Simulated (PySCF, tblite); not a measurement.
# C4H4BrPS: geometry, infrared bands and NMR shifts

What infrared bands and NMR shifts should C4H4BrPS (`Cc1pcsc1Br`) show?

Programs: tblite 0.8.0 and PySCF 2.14.0, with density-fitted response routines of our own. Each step states its level of theory. These are calculated values for one molecule in the gas phase, unless marked as measured. Atoms count from 0, in the outputs and in this text.

## Step 1: The molecule as given

11 atoms, charge 0, multiplicity 1; geometry from: force field or distance geometry start.

Bonds of the start (Å): C0–C1 1.49, C1–P2 1.88, P2–C3 1.83, C3–S4 1.71, S4–C5 1.72, C5–Br6 1.94, C5–C1 1.38, C0–H7 1.10, C0–H8 1.10, C0–H9 1.11, C3–H10 1.08.

## Step 2: Geometry optimisation with GFN2-xTB

The job: settings as JSON, then the geometry in Å.

```
{"job": {"kind": "relax", "xc": "GFN2-xTB", "basis": "xTB"}, "charge": 0, "multiplicity": 1}
C     -1.606600    -0.712700     0.007500
C     -0.218200    -0.182800    -0.024500
P      1.153500    -1.436000    -0.301600
C      2.357700    -0.063500    -0.194400
S      1.829800     1.537400     0.106600
C      0.160900     1.136700     0.157400
Br    -1.119800     2.554300     0.467000
H     -2.205700    -0.227800    -0.772300
H     -1.663700    -1.794700    -0.152000
H     -2.087300    -0.501800     0.980800
H      3.404800    -0.306400    -0.300400
```

Command:

```console
$ OMP_NUM_THREADS=1 python probes_run.py task.json out
```

The driver reads the jobs from task.json and runs them one after another.

Log:

```text
step      E/eV     max force
  0    -555.15170    4.346
  1    -555.49382    1.962
  2    -555.56097    1.044
  3    -555.57853    0.437
  4    -555.58649    0.277
  5    -555.59063    0.210
  6    -555.59278    0.120
  7    -555.59404    0.091
  8    -555.59474    0.070
  9    -555.59522    0.071
 10    -555.59551    0.050
 11    -555.59571    0.045
 12    -555.59594    0.046
 13    -555.59620    0.058
 14    -555.59647    0.051
 15    -555.59671    0.039
 16    -555.59692    0.048
 17    -555.59707    0.044
 18    -555.59716    0.025
 19    -555.59720    0.014
 20    -555.59723    0.017
 21    -555.59725    0.012
 22    -555.59725    0.005
```

Along the way:

```csv
step,energy from step 0 (eV),largest force (eV/Å)
0,0.0000,4.3462
1,-0.3421,1.9619
2,-0.4093,1.0439
3,-0.4268,0.4371
4,-0.4348,0.2766
5,-0.4389,0.2097
6,-0.4411,0.1196
7,-0.4423,0.0908
8,-0.4430,0.0695
9,-0.4435,0.0710
10,-0.4438,0.0500
11,-0.4440,0.0445
12,-0.4442,0.0462
13,-0.4445,0.0579
14,-0.4448,0.0506
15,-0.4450,0.0395
16,-0.4452,0.0478
17,-0.4454,0.0437
18,-0.4455,0.0250
19,-0.4455,0.0145
20,-0.4455,0.0173
21,-0.4456,0.0122
22,-0.4456,0.0054
```

Close pairs (by a distance rule), those that changed most:

```csv
bond,before (Å),after (Å),change (Å)
P2–C3,1.829,1.704,-0.125
C1–P2,1.879,1.782,-0.097
C5–Br6,1.935,1.895,-0.040
C1–C5,1.385,1.357,-0.028
C0–H9,1.106,1.090,-0.016
S4–C5,1.717,1.727,+0.010
C0–C1,1.486,1.496,+0.009
C0–H8,1.095,1.087,-0.008
```

The end geometry stands in the next job.

## Step 3: Vibrational analysis with GFN2-xTB

The job: settings as JSON, then the geometry in Å.

```
{"job": {"kind": "ir", "xc": "GFN2-xTB", "basis": "xTB"}, "charge": 0, "multiplicity": 1}
C     -1.617964    -0.695995     0.010827
C     -0.198838    -0.224807    -0.022126
P      1.165027    -1.338982    -0.292238
C      2.333690    -0.103223    -0.190253
S      1.818418     1.504472     0.092670
C      0.146781     1.076058     0.150554
Br    -1.095173     2.474745     0.455943
H     -2.204088    -0.198513    -0.762035
H     -1.661053    -1.770187    -0.151354
H     -2.074830    -0.465732     0.973433
H      3.393453    -0.255165    -0.291384
```

Log:

```text
mode    cm-1     km/mol
  1      73.9      0.63
  2     119.7      1.26
  3     161.5      0.60
  4     224.9      0.00
  5     243.5      1.91
  6     324.3      1.21
  7     326.2      0.00
  8     461.5      0.96
  9     465.4      0.01
 10     532.5      1.88
 11     687.6      5.90
 12     744.2      8.43
 13     810.1      9.09
 14     899.2     15.13
 15     957.5      1.89
 16    1023.9      1.33
 17    1037.5     10.82
 18    1150.8     21.61
 19    1177.0      3.94
 20    1402.0     10.43
 21    1466.1     12.60
 22    1469.7      4.62
 23    1482.8     42.09
 24    2996.4      9.50
 25    3009.6     15.99
 26    3040.7      5.41
 27    3120.9      0.49
```

The strongest bands and the atoms that carry them (share of the mass-weighted mode):

```csv
cm⁻¹,km/mol,atoms
899,15.1,C5 70 %
1038,10.8,"H8 37 %, C0 21 %, C5 20 %"
1151,21.6,"H10 38 %, C3 21 %, C1 21 %"
1402,10.4,"H9 29 %, H7 29 %, H8 24 %, C0 19 %"
1466,12.6,"H8 52 %, H7 22 %, H9 22 %"
1483,42.1,"C1 55 %, C5 38 %"
2996,9.5,"H7 46 %, H9 46 %"
3010,16.0,"H9 48 %, H7 48 %"
```

## Step 4: Shielding tensors: PBE0/pcSseg-1

The job, as its differences from that of step 3:

```diff
@@ -1,2 +1,2 @@
-{"job": {"kind": "ir", "xc": "GFN2-xTB", "basis": "xTB"}, "charge": 0, "multiplicity": 1}
+{"job": {"kind": "nmr", "xc": "PBE0", "basis": "pcSseg-1"}, "charge": 0, "multiplicity": 1}
 C     -1.617964    -0.695995     0.010827
```

Method: GIAO PBE0/pcSseg-1 NMR shielding, non-relativistic, gas phase.

Log:

```text
coarse grid: 50672 points
cycle   1  E = -3467.4024677153  dE = -6.170e-02  |g| = 7.605e-01  |ddm| = 3.796e+00
cycle   2  E = -3467.3623475720  dE =  4.012e-02  |g| = 6.308e-01  |ddm| = 7.918e-01
cycle   3  E = -3467.4130268989  dE = -5.068e-02  |g| = 3.196e-01  |ddm| = 8.249e-01
cycle   4  E = -3467.4402657059  dE = -2.724e-02  |g| = 6.390e-02  |ddm| = 3.687e-01
cycle   5  E = -3467.4409880840  dE = -7.224e-04  |g| = 2.000e-02  |ddm| = 8.143e-02
cycle   6  E = -3467.4410915812  dE = -1.035e-04  |g| = 5.837e-03  |ddm| = 2.953e-02
cycle   7  E = -3467.4410992125  dE = -7.631e-06  |g| = 2.131e-03  |ddm| = 8.532e-03
final grid: 103072 points
cycle   8  E = -3467.4410792170  dE =  3.935e-06  |g| = 4.187e-03  |ddm| = 7.115e-03
cycle   9  E = -3467.4410600927  dE =  1.912e-05  |g| = 8.983e-03  |ddm| = 1.458e-02
cycle  10  E = -3467.4410844467  dE = -2.435e-05  |g| = 5.323e-04  |ddm| = 1.005e-02
cycle  11  E = -3467.4410845210  dE = -7.428e-08  |g| = 7.595e-05  |ddm| = 5.931e-04
cycle  12  E = -3467.4410845226  dE = -1.545e-09  |g| = 2.211e-05  |ddm| = 1.254e-04
cycle  13  E = -3467.4410845227  dE = -1.073e-10  |g| = 4.509e-06  |ddm| = 2.147e-05
converged SCF energy = -3467.4410845227

GIAO shielding tensors (ppm)
atom      isotropic    diamagn.    paramagn.     s11        s22        s33       span
  0 C      166.937     243.889     -76.952    154.282    163.703    182.827     28.545
  1 C       22.203     262.691    -240.488    -68.363      1.005    133.968    202.331
  2 P       77.960     967.359    -889.399   -189.382     87.374    335.889    525.271
  3 C       16.847     266.215    -249.368   -134.796     31.906    153.430    288.226
  4 S      144.934    1056.338    -911.404      7.710    169.263    257.830    250.120
  5 C       40.350     256.643    -216.294    -46.031     81.508     85.572    131.603
  6 Br    2065.487    3121.305   -1055.818   1364.298   2061.837   2770.327   1406.030
  7 H       29.091      28.116       0.975     23.726     28.722     34.824     11.098
  8 H       28.728      28.274       0.454     22.525     28.326     35.334     12.809
  9 H       29.092      28.115       0.977     23.736     28.704     34.835     11.099
 10 H       23.087      30.269      -7.182     21.868     22.692     24.700      2.832
```

Wall time 24 s (1 thread of Arm Neoverse V1, shared host); peak memory 0.9 GiB.

The references, computed at this level on geometries of the same kind, shield at (ppm): 1H TMS 31.72, 13C TMS 186.9, 31P H3PO4 318.4, 33S CS2 504, 79Br HBr 2622. Their shielding less the atom's gives the shift. The references are single molecules in the gas phase, so shifts against H2O, NH3, PH3, H3PO4 or CFCl3 are not on the usual liquid scales and can be off by tens of ppm. Atoms listed in one row are averaged.

```csv
atoms,environment,σ (ppm),δ (ppm),δ scaled to CDCl3
C3,aromatic CH next to the ring sulfur,16.8,170.1,159.7
C1,substituted aromatic carbon,22.2,164.7,158.9
C5,aromatic carbon bearing bromine,40.3,146.6,121.9
C0,methyl carbon on an aromatic ring,166.9,20.0,17.6
H10,hydrogen on an aromatic CH next to the ring sulfur,23.09,8.63,8.24
"H7, H8, H9",hydrogen on a methyl carbon on an aromatic ring,28.97,2.75,2.69
P2,"phosphorus bonded to 2 C, in a 5-membered ring",78.0,240.4,–
S4,aromatic ring sulfur,145,359,–
Br6,bromine bonded to C,2065,557,–
```

The scaled column applies a straight-line fit of computed shieldings to shifts measured in CDCl3, with any fitted terms for Cl, Br or S neighbours (root-mean-square error 0.16 ppm for H, 1.9 ppm for C).

The run also stored atomic charges by several schemes (e):

```csv
atoms,Mulliken,IAO,Hirshfeld,ESP fit
C0,-0.13,-0.42,-0.13,-0.50
C1,-0.47,-0.22,-0.07,0.42
P2,0.50,0.35,0.07,-0.15
C3,-0.55,-0.57,-0.14,-0.26
S4,0.38,0.41,0.12,0.12
C5,-0.25,-0.24,-0.04,-0.35
Br6,-0.06,0.04,0.01,0.05
```

Mayer bond orders: C0–C1 1.08, C1–P2 1.11, P2–C3 1.47, C3–S4 1.16, S4–C5 1.13, C5–Br6 1.06, C5–C1 1.52.

Ring of atoms C1, P2, C3, S4, C5: NICS(0) -11.0, NICS(1) -10.5, NICS(1)zz -22.5 ppm (means of both faces).

## Step 5: Summary of results

```
                                                              quantity                          value
                             strongest single infrared mode (GFN2-xTB)           1483 cm⁻¹, 42 km/mol
                                          zero-point energy (GFN2-xTB)                  42.0 kcal/mol
                                13C shifts against TMS (PBE0/pcSseg-1)  170.1, 164.7, 146.6, 20.0 ppm
1H shifts against TMS (PBE0/pcSseg-1, means over atoms taken as alike)                 8.63, 2.75 ppm
                              31P shifts against H3PO4 (PBE0/pcSseg-1)                      240.4 ppm
                                33S shifts against CS2 (PBE0/pcSseg-1)                        359 ppm
                               79Br shifts against HBr (PBE0/pcSseg-1)                        557 ppm
```

The optimisation took 22 steps and gained 0.446 eV; among the close pairs (by a distance rule), P2–C3 changed most, from 1.829 to 1.704 Å. All 27 modes are real, so the xTB geometry is a minimum. The strongest single mode, at 1483 cm⁻¹, moves mainly C1 and C5. Unscaled tight-binding wavenumbers are off by several per cent, some by more. Its intensities can rank the bands wrongly. C5 stands next to heavy halogen, whose spin-orbit shielding this run leaves out, so the computed shift lies too far downfield, most of all for carbon beside Br or I. At PBE0/pcSseg-1: The largest span, 1406 ppm, is at Br6, where the paramagnetic term is -1056 ppm. NICS(1)zz of -23 ppm above the planar ring from C1 marks a diatropic (aromatic) ring current. Spin-orbit coupling is left out, which matters for shieldings and couplings at and beside the heavy atoms.
